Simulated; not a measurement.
# CH5GaS (built from SMILES [CH3][GaH][SH]): search for a transition state

Wanted: the transition state of a 1,2-elimination (form H2–H4 and break Ga1–H2, S3–H4). The guess is relaxed with those distances held, a saddle search follows, and vibrations and two downhill relaxations check it.

Program: an electronic-structure code, Gaussian basis. Level of theory: PBE0-D4, def2-SVP first, then def2-TZVP. These are calculated values, not measurements.

21 further runs of the same task are left out: 21 set aside as unsound or not needed.

### 1 Where the work starts

The guess: 8 atoms, charge 0, spin multiplicity 1.

Atoms are counted from 1 here; the program's logs count them from 0.

Bond lengths: Ga1–S3 2.128 Å, Ga1–C5 2.054 Å, C5–H6 1.095 Å, C5–H7 1.091 Å, C5–H8 1.091 Å. Angles: S3–Ga1–C5 164.8°, Ga1–C5–H6 108.3°, Ga1–C5–H7 110.7°, Ga1–C5–H8 110.1°, H6–C5–H7 109.3°, H6–C5–H8 109.5°, H7–C5–H8 108.9°.

Coordinates:

| atom | x (Å) | y (Å) | z (Å) |
| --- | --- | --- | --- |
| Ga1 | 0.31670 | -0.53530 | 0.25290 |
| H2 | 0.02020 | -1.47730 | -1.51180 |
| S3 | 1.27040 | -2.39500 | 0.65570 |
| H4 | 0.50280 | -2.12030 | -0.94940 |
| C5 | -0.43060 | 1.37430 | 0.36790 |
| H6 | -0.06910 | 1.83060 | 1.29550 |
| H7 | -1.52170 | 1.36100 | 0.37430 |
| H8 | -0.08850 | 1.96200 | -0.48510 |

Distances that are to change: H2–H4 0.98 Å, Ga1–H2 2.02 Å, S3–H4 1.80 Å.

### 2 Constrained relaxation of the guess

File hold/in.yaml:

```yaml
crystal:
  periodic: [false, false, false]
  atoms:
    - {symbol: Ga, position_ang: [0.316700, -0.535300, 0.252900]}
    - {symbol: H, position_ang: [0.020200, -1.477300, -1.511800]}
    - {symbol: S, position_ang: [1.270400, -2.395000, 0.655700]}
    - {symbol: H, position_ang: [0.502800, -2.120300, -0.949400]}
    - {symbol: C, position_ang: [-0.430600, 1.374300, 0.367900]}
    - {symbol: H, position_ang: [-0.069100, 1.830600, 1.295500]}
    - {symbol: H, position_ang: [-1.521700, 1.361000, 0.374300]}
    - {symbol: H, position_ang: [-0.088500, 1.962000, -0.485100]}
basis:
  gaussian: {orbitals: def2-SVP}
hamiltonian: {xc: pbe0, dispersion: d4}
relax: {f_tol: 0.08, max_steps: 120, escape_saddle: false, constraints: [{distance: [1, 3]}, {distance: [0, 1]}, {distance: [2, 3]}]}
```

No record of the launch command was kept for these runs.

Further steps of the session: Saddle search in the small basis; Saddle search in triple zeta; Checking the order of the point; Relaxing after a step of 0.30 Å one way along the mode; Relaxing after a step of 0.30 Å the other way along the mode.

Before running it: what results should come out? Wanted: imaginary mode; barrier from the start side; barrier from the end side; energy of the step; pairs that change; zero-point energy at the saddle.

**Answer**, as computed:

```
                       quantity                                      value
                 imaginary mode                                 1400i cm⁻¹
    barrier from the start side                                   1.976 eV
      barrier from the end side                                   1.113 eV
             energy of the step                                  +0.863 eV
              pairs that change  H2–H4 formed, Ga1–H2 broken, S3–H4 broken
zero-point energy at the saddle                                   1.329 eV
```

In words: One imaginary mode, 1400i cm⁻¹, makes this a first-order saddle. The two relaxations end on the structures that were planned. At PBE0-D4/def2-TZVP the electronic barrier is 1.976 eV, about 77 kT at 298 K, and the step runs 0.863 eV uphill. The barrier is thin enough for tunnelling; the leading (Wigner) term alone is a factor of 2.9 at 298 K.

Timing: 97 of the runs behind this (inputs of 2 to 8 atoms) took 0.1 to 61 s of wall time each (median 2.4 s), on 4 threads (processor not recorded). For example: PBE0-D4/def2-TZVP relaxation (2 runs, 2 to 6 atoms), 0.15 to 5.5 s each; PBE0-D4/def2-SVP (8 atoms), 6 s; PBE0-D4/def2-TZVP (2 runs, 8 atoms), 20 to 29 s each; PBE0-D4/def2-TZVP vibrational analysis (5 runs, 2 to 8 atoms), 0.2 to 61 s each. Each time covers all that its run computed. The program was a development build.
